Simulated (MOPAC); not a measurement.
# C2H3AlN (SMILES [CH3][Al][C]#N) at PM3, part 2 of 2

MOPAC 23.2.5.

### 3 The singlet cation: a structure relaxation at PM3

Contents of run.mop:

```
DISP CHARGE=1 GNORM=0.05 CYCLES=300 PM3 THREADS=1 AUX(PRECISION=6)
C2H3AlN charge 1

C -0.631762 1 0.856229 1 -0.371386 1
Al 0.901130 1 0.255498 1 0.577894 1
C 1.231896 1 -1.507145 1 0.704412 1
N 1.477232 1 -2.632135 1 0.805985 1
H -0.318021 1 1.533959 1 -1.171676 1
H -1.280374 1 1.416516 1 0.309795 1
H -1.212957 1 0.048094 1 -0.812492 1
```

Command:

```sh
$ mopac run.mop
```

run.out:

```text
MOPAC v23.2.5
PM3 CALCULATION RESULTS

 *  PM3        - The PM3 Hamiltonian to be used
 *
 *
 *
 *                 CHARGE ON SYSTEM = +1
 *
 *
 *
 *  THREADS=1  - MULTI-THREADING NOT USED
 *  CYCLES=    - DO A MAXIMUM OF 300 STEPS
 *  GNORM      - EXIT WHEN GRADIENT NORM DROPS BELOW 0.050
 *  AUX        - OUTPUT AUXILIARY INFORMATION
 *  DISP       - PRINT DISPERSION AND HYDROGEN BOND ENERGIES
DISP CHARGE=1 GNORM=0.05 CYCLES=300 PM3 THREADS=1 AUX(PRECISION=6)
 C2H3AlN charge 1

   ATOM   CHEMICAL          X               Y               Z
  NUMBER   SYMBOL      (ANGSTROMS)     (ANGSTROMS)     (ANGSTROMS)

     1       C         -0.63176200  *   0.85622900  *  -0.37138600  *
     2      Al          0.90113000  *   0.25549800  *   0.57789400  *
     3       C          1.23189600  *  -1.50714500  *   0.70441200  *
     4       N          1.47723200  *  -2.63213500  *   0.80598500  *
     5       H         -0.31802100  *   1.53395900  *  -1.17167600  *
     6       H         -1.28037400  *   1.41651600  *   0.30979500  *
     7       H         -1.21295700  *   0.04809400  *  -0.81249200  *

          CARTESIAN COORDINATES

    NO.       ATOM           X           Y           Z

     1         C         -0.6318      0.8562     -0.3714
     2        Al          0.9011      0.2555      0.5779
     3         C          1.2319     -1.5071      0.7044
     4         N          1.4772     -2.6321      0.8060
     5         H         -0.3180      1.5340     -1.1717
     6         H         -1.2804      1.4165      0.3098
     7         H         -1.2130      0.0481     -0.8125

           Empirical Formula: C2 H3 N Al  =     7 atoms

      MOLECULAR POINT GROUP   :   Cs

      RHF CALCULATION, NO. OF DOUBLY OCCUPIED LEVELS = 9

          Geometry optimization using EF

          DIAGONAL MATRIX USED AS START HESSIAN

 CYCLE:     1 TIME:   0.004 TIME LEFT:  2.00D  GRAD.:    92.113 HEAT:  256.7026
 CYCLE:     2 TIME:   0.000 TIME LEFT:  2.00D  GRAD.:   151.172 HEAT:  252.7775
 CYCLE:     3 TIME:   0.004 TIME LEFT:  2.00D  GRAD.:   209.574 HEAT:  250.5082
 CYCLE:     4 TIME:   0.004 TIME LEFT:  2.00D  GRAD.:    59.436 HEAT:  245.1498
 CYCLE:     5 TIME:   0.000 TIME LEFT:  2.00D  GRAD.:    83.238 HEAT:  244.5128
 CYCLE:     6 TIME:   0.004 TIME LEFT:  2.00D  GRAD.:    30.516 HEAT:  243.0127
 CYCLE:     7 TIME:   0.000 TIME LEFT:  2.00D  GRAD.:    41.350 HEAT:  242.8433
 CYCLE:     8 TIME:   0.004 TIME LEFT:  2.00D  GRAD.:    19.722 HEAT:  242.1366
 CYCLE:     9 TIME:   0.000 TIME LEFT:  2.00D  GRAD.:    18.091 HEAT:  241.6391
 CYCLE:    10 TIME:   0.004 TIME LEFT:  2.00D  GRAD.:    20.368 HEAT:  241.1057
 CYCLE:    11 TIME:   0.000 TIME LEFT:  2.00D  GRAD.:    20.089 HEAT:  240.6105
 CYCLE:    12 TIME:   0.008 TIME LEFT:  2.00D  GRAD.:    19.845 HEAT:  240.0955
 CYCLE:    13 TIME:   0.004 TIME LEFT:  2.00D  GRAD.:    22.708 HEAT:  239.5711
 CYCLE:    14 TIME:   0.000 TIME LEFT:  2.00D  GRAD.:    20.876 HEAT:  239.1145
 CYCLE:    15 TIME:   0.004 TIME LEFT:  2.00D  GRAD.:    19.194 HEAT:  238.7357
 CYCLE:    16 TIME:   0.004 TIME LEFT:  2.00D  GRAD.:    25.676 HEAT:  238.1674
 CYCLE:    17 TIME:   0.004 TIME LEFT:  2.00D  GRAD.:    14.298 HEAT:  237.9603
 CYCLE:    18 TIME:   0.000 TIME LEFT:  2.00D  GRAD.:    13.359 HEAT:  237.6422
 CYCLE:    19 TIME:   0.004 TIME LEFT:  2.00D  GRAD.:    40.210 HEAT:  237.3140
 CYCLE:    20 TIME:   0.004 TIME LEFT:  2.00D  GRAD.:    33.737 HEAT:  236.9686
 CYCLE:    21 TIME:   0.000 TIME LEFT:  2.00D  GRAD.:    10.502 HEAT:  236.5916
 CYCLE:    22 TIME:   0.004 TIME LEFT:  2.00D  GRAD.:    48.117 HEAT:  236.4896
 CYCLE:    23 TIME:   0.000 TIME LEFT:  2.00D  GRAD.:     9.715 HEAT:  236.2940
 CYCLE:    24 TIME:   0.004 TIME LEFT:  2.00D  GRAD.:     6.960 HEAT:  236.2127
 CYCLE:    25 TIME:   0.004 TIME LEFT:  2.00D  GRAD.:    22.452 HEAT:  236.1917
 CYCLE:    26 TIME:   0.004 TIME LEFT:  2.00D  GRAD.:     4.875 HEAT:  236.1315
 CYCLE:    27 TIME:   0.000 TIME LEFT:  2.00D  GRAD.:     3.105 HEAT:  236.1114
 CYCLE:    28 TIME:   0.004 TIME LEFT:  2.00D  GRAD.:     7.043 HEAT:  236.0694
 CYCLE:    29 TIME:   0.000 TIME LEFT:  2.00D  GRAD.:     5.576 HEAT:  236.0472
 CYCLE:    30 TIME:   0.004 TIME LEFT:  2.00D  GRAD.:     2.321 HEAT:  236.0044
 CYCLE:    31 TIME:   0.000 TIME LEFT:  2.00D  GRAD.:    13.822 HEAT:  235.9980
 CYCLE:    32 TIME:   0.004 TIME LEFT:  2.00D  GRAD.:     2.159 HEAT:  235.9727
 CYCLE:    33 TIME:   0.000 TIME LEFT:  2.00D  GRAD.:     1.847 HEAT:  235.9706
 CYCLE:    34 TIME:   0.004 TIME LEFT:  2.00D  GRAD.:     1.616 HEAT:  235.9630
 CYCLE:    35 TIME:   0.000 TIME LEFT:  2.00D  GRAD.:     1.571 HEAT:  235.9568
 CYCLE:    36 TIME:   0.004 TIME LEFT:  2.00D  GRAD.:     1.051 HEAT:  235.9502
 CYCLE:    37 TIME:   0.000 TIME LEFT:  2.00D  GRAD.:     1.300 HEAT:  235.9461
 CYCLE:    38 TIME:   0.004 TIME LEFT:  2.00D  GRAD.:     1.207 HEAT:  235.9442
 CYCLE:    39 TIME:   0.004 TIME LEFT:  2.00D  GRAD.:     4.918 HEAT:  235.9475
 CYCLE:    40 TIME:   0.004 TIME LEFT:  2.00D  GRAD.:     3.126 HEAT:  235.9436
 CYCLE:    41 TIME:   0.004 TIME LEFT:  2.00D  GRAD.:     1.352 HEAT:  235.9412
 CYCLE:    42 TIME:   0.004 TIME LEFT:  2.00D  GRAD.:     2.832 HEAT:  235.9415
 CYCLE:    43 TIME:   0.004 TIME LEFT:  2.00D  GRAD.:     0.772 HEAT:  235.9397
 CYCLE:    44 TIME:   0.000 TIME LEFT:  2.00D  GRAD.:     0.579 HEAT:  235.9391
 CYCLE:    45 TIME:   0.004 TIME LEFT:  2.00D  GRAD.:     0.780 HEAT:  235.9387
 CYCLE:    46 TIME:   0.000 TIME LEFT:  2.00D  GRAD.:     0.912 HEAT:  235.9380
 CYCLE:    47 TIME:   0.004 TIME LEFT:  2.00D  GRAD.:     1.531 HEAT:  235.9377
 CYCLE:    48 TIME:   0.000 TIME LEFT:  2.00D  GRAD.:     0.809 HEAT:  235.9370
 CYCLE:    49 TIME:   0.004 TIME LEFT:  2.00D  GRAD.:     0.199 HEAT:  235.9370
 CYCLE:    50 TIME:   0.000 TIME LEFT:  2.00D  GRAD.:     0.169 HEAT:  235.9370
 CYCLE:    51 TIME:   0.004 TIME LEFT:  2.00D  GRAD.:     0.985 HEAT:  235.9414
 CYCLE:    52 TIME:   0.004 TIME LEFT:  2.00D  GRAD.:     0.083 HEAT:  235.9372
 CYCLE:    53 TIME:   0.004 TIME LEFT:  2.00D  GRAD.:     0.076 HEAT:  235.9371
 CYCLE:    54 TIME:   0.000 TIME LEFT:  2.00D  GRAD.:     0.121 HEAT:  235.9371
 CYCLE:    55 TIME:   0.004 TIME LEFT:  2.00D  GRAD.:     0.250 HEAT:  235.9371
 CYCLE:    56 TIME:   0.000 TIME LEFT:  2.00D  GRAD.:     0.103 HEAT:  235.9370
 CYCLE:    57 TIME:   0.004 TIME LEFT:  2.00D  GRAD.:     0.156 HEAT:  235.9371
 CYCLE:    58 TIME:   0.000 TIME LEFT:  2.00D  GRAD.:     0.136 HEAT:  235.9372
 CYCLE:    59 TIME:   0.004 TIME LEFT:  2.00D  GRAD.:     0.137 HEAT:  235.9372
 CYCLE:    60 TIME:   0.000 TIME LEFT:  2.00D  GRAD.:     0.139 HEAT:  235.9371
 CYCLE:    61 TIME:   0.004 TIME LEFT:  2.00D  GRAD.:     0.097 HEAT:  235.9371
 CYCLE:    62 TIME:   0.000 TIME LEFT:  2.00D  GRAD.:     0.243 HEAT:  235.9371
 CYCLE:    63 TIME:   0.004 TIME LEFT:  2.00D  GRAD.:     0.089 HEAT:  235.9371
 CYCLE:    64 TIME:   0.000 TIME LEFT:  2.00D  GRAD.:     0.064 HEAT:  235.9371
 CYCLE:    65 TIME:   0.004 TIME LEFT:  2.00D  GRAD.:     0.073 HEAT:  235.9371
 CYCLE:    66 TIME:   0.000 TIME LEFT:  2.00D  GRAD.:     0.086 HEAT:  235.9371
 CYCLE:    67 TIME:   0.004 TIME LEFT:  2.00D  GRAD.:     0.078 HEAT:  235.9371

 HEAT OF FORMATION IS ESSENTIALLY STATIONARY

 -------------------------------------------------------------------------------
 DISP CHARGE=1 GNORM=0.05 CYCLES=300 PM3 THREADS=1 AUX(PRECISION=6)
 C2H3AlN charge 1

     GEOMETRY OPTIMISED USING EIGENVECTOR FOLLOWING (EF).
     SCF FIELD WAS ACHIEVED

                              PM3 CALCULATION

          FINAL HEAT OF FORMATION =        235.93709 KCAL/MOL =     987.16080 KJ/MOL

          TOTAL ENERGY            =     -11204.50550 KCAL/MOL = ELECTRONIC ENERGY + CORE-CORE REPULSION
          ENERGY OF ATOMS         =      11440.44259 KCAL/MOL
                              SUM =        235.93709 KCAL/MOL
          DISPERSION ENERGY       =          0.00000 KCAL/MOL
                              SUM =        235.93709 KCAL/MOL = FINAL HEAT OF FORMATION

          TOTAL ENERGY            =       -485.87334 EV
          ELECTRONIC ENERGY       =      -1260.74218 EV
          CORE-CORE REPULSION     =        774.86883 EV
          COSMO AREA              =        113.78 SQUARE ANGSTROMS
          COSMO VOLUME            =         99.86 CUBIC ANGSTROMS

          GRADIENT NORM           =          0.07790          =       0.02944 PER ATOM
          IONIZATION POTENTIAL    =         16.505453 EV
          HOMO LUMO ENERGIES (EV) =        -16.505 -6.680
          NO. OF FILLED LEVELS    =          9
          MOLECULAR WEIGHT        =         68.0339         POINT GROUP:  C3v

          MOLECULAR DIMENSIONS (Angstroms)

            Atom       Atom       Distance
            H     5    N     4     5.17191
            H     6    H     7     1.78975
            H     6    H     5     1.51802

          SCF CALCULATIONS        =         80

          WALL-CLOCK TIME         =      0.176 SECONDS
          COMPUTATION TIME        =      0.098 SECONDS

   ATOM   CHEMICAL          X               Y               Z
  NUMBER   SYMBOL      (ANGSTROMS)     (ANGSTROMS)     (ANGSTROMS)

     1       C         -0.58530881  *   1.17560933  *  -0.33788995  *
     2      Al          0.39987208  *  -0.25835726  *   0.23129210  *
     3       C          1.31551604  *  -1.59820232  *   0.76162065  *
     4       N          1.93101719  *  -2.50713004  *   1.11915424  *
     5       H          0.07728392  *   1.93147259  *  -0.78114402  *
     6       H         -1.12087335  *   1.62088463  *   0.51168292  *
     7       H         -1.31493403  *   0.85069816  *  -1.09217090  *

                             CARTESIAN COORDINATES

   1    C       -0.585308806     1.175609325    -0.337889954
   2   Al        0.399872080    -0.258357263     0.231292097
   3    C        1.315516041    -1.598202319     0.761620654
   4    N        1.931017189    -2.507130043     1.119154242
   5    H        0.077283921     1.931472588    -0.781144020
   6    H       -1.120873353     1.620884634     0.511682921
   7    H       -1.314934026     0.850698165    -1.092170902

           Empirical Formula: C2 H3 N Al  =     7 atoms

      MOLECULAR POINT GROUP   :   C3v

                  EIGENVALUES
 -35.52240 -33.95155 -22.16776 -19.15656 -19.15627 -17.80592 -17.80590 -17.14741
 -16.50545  -6.68038  -6.68032  -5.76074  -3.48086  -2.82090  -2.82090  -1.01287
  -0.85507  -0.85449   1.60789

              NET ATOMIC CHARGES AND DIPOLE CONTRIBUTIONS

  ATOM NO.   TYPE          CHARGE      No. of ELECS.   s-Pop       p-Pop
    1          C          -0.111992        4.1120     1.16749     2.94451
    2         Al           1.192546        1.8075     0.94264     0.86482
    3          C          -0.517423        4.5174     1.39830     3.11912
    4          N           0.177304        4.8227     1.72457     3.09813
    5          H           0.086530        0.9135     0.91347
    6          H           0.086521        0.9135     0.91348
    7          H           0.086514        0.9135     0.91349
 DIPOLE           X         Y         Z       TOTAL
 POINT-CHG.    -3.122     4.571    -1.809     5.824
 HYBRID         0.294    -0.420     0.169     0.539
 SUM           -2.828     4.151    -1.640     5.284

          ATOMIC ORBITAL ELECTRON POPULATIONS

     Atom    s        px        py        pz
    1  C   1.16749   0.98725   0.94424   1.01301
    2 Al   0.94264   0.26573   0.43062   0.16847
    3  C   1.39830   1.03673   1.05744   1.02495
    4  N   1.72457   1.01580   1.13132   0.95101
    5  H   0.91347
    6  H   0.91348
    7  H   0.91349

 *                    *
 * JOB ENDED NORMALLY *
 *                    *

 TOTAL JOB TIME:             0.18 SECONDS

 == MOPAC DONE ==
```

It took 0.22 s on 1 thread of AMD EPYC 7R13 (Zen 3), shared host.

Steps, from the record of the run:

```csv
step,energy from the first frame kept (eV),largest force (eV/Å)
0,0.0000,3.0195
3,-0.5010,1.4579
6,-0.6010,0.9778
9,-0.6763,0.4862
12,-0.7429,0.6014
15,-0.8038,0.7033
18,-0.8408,1.2653
21,-0.8765,1.5295
24,-0.8894,0.7135
27,-0.8947,0.1989
30,-0.8978,0.4233
33,-0.8994,0.0444
36,-0.9001,0.0353
39,-0.9002,0.0884
42,-0.9004,0.0234
45,-0.9004,0.0251
48,-0.9005,0.0045
51,-0.9005,0.0026
54,-0.9005,0.0080
57,-0.9005,0.0036
60,-0.9005,0.0028
63,-0.9005,0.0019
66,-0.9005,0.0022
```

After the run. Bond lengths: C1–Al2 1.831 Å, Al2–C3 1.707 Å, C3–N4 1.154 Å, C1–H5 1.099 Å, C1–H6 1.099 Å, C1–H7 1.099 Å. Angles: C1–Al2–C3 179.9°, Al2–C3–N4 179.8°, Al2–C1–H5 109.9°, Al2–C1–H6 109.8°, Al2–C1–H7 109.8°, H5–C1–H6 109.1°, H5–C1–H7 109.1°, H6–C1–H7 109.1°.

### 4 What came out

The summary covers parts 1 to 2.

At PM3:

| quantity | value |
| --- | --- |
| run 1, PM3: total energy at the end | -18.17698 Eh |
| run 1, PM3: dipole moment | 3.89 D |
| run 1, PM3: HOMO energy (over α and β) | -10.22 eV |
| run 1, PM3: LUMO energy (over α and β) | -2.16 eV |
| run 1, PM3: heat of formation | 34.2 kcal/mol |
| run 1, PM3: ⟨S²⟩ | 0.846 |
| singlet cation: total energy at the end | -17.85552 Eh |
| singlet cation: HOMO energy | -16.50 eV |
| singlet cation: LUMO energy | -6.68 eV |
| singlet cation: HOMO–LUMO gap | 9.82 eV |
| singlet cation: heat of formation | 235.9 kcal/mol |
| adiabatic ionisation energy (to the singlet cation, no zero-point term) | 8.747 eV |

**Reading.** The adiabatic ionisation energy (to the singlet cation, no zero-point term) is 8.75 eV (844 kJ/mol). The optimisation (run 1, PM3) took 29 steps and changed the energy by -0.152 eV. The optimisation (singlet cation) took 66 steps and changed the energy by -0.900 eV.
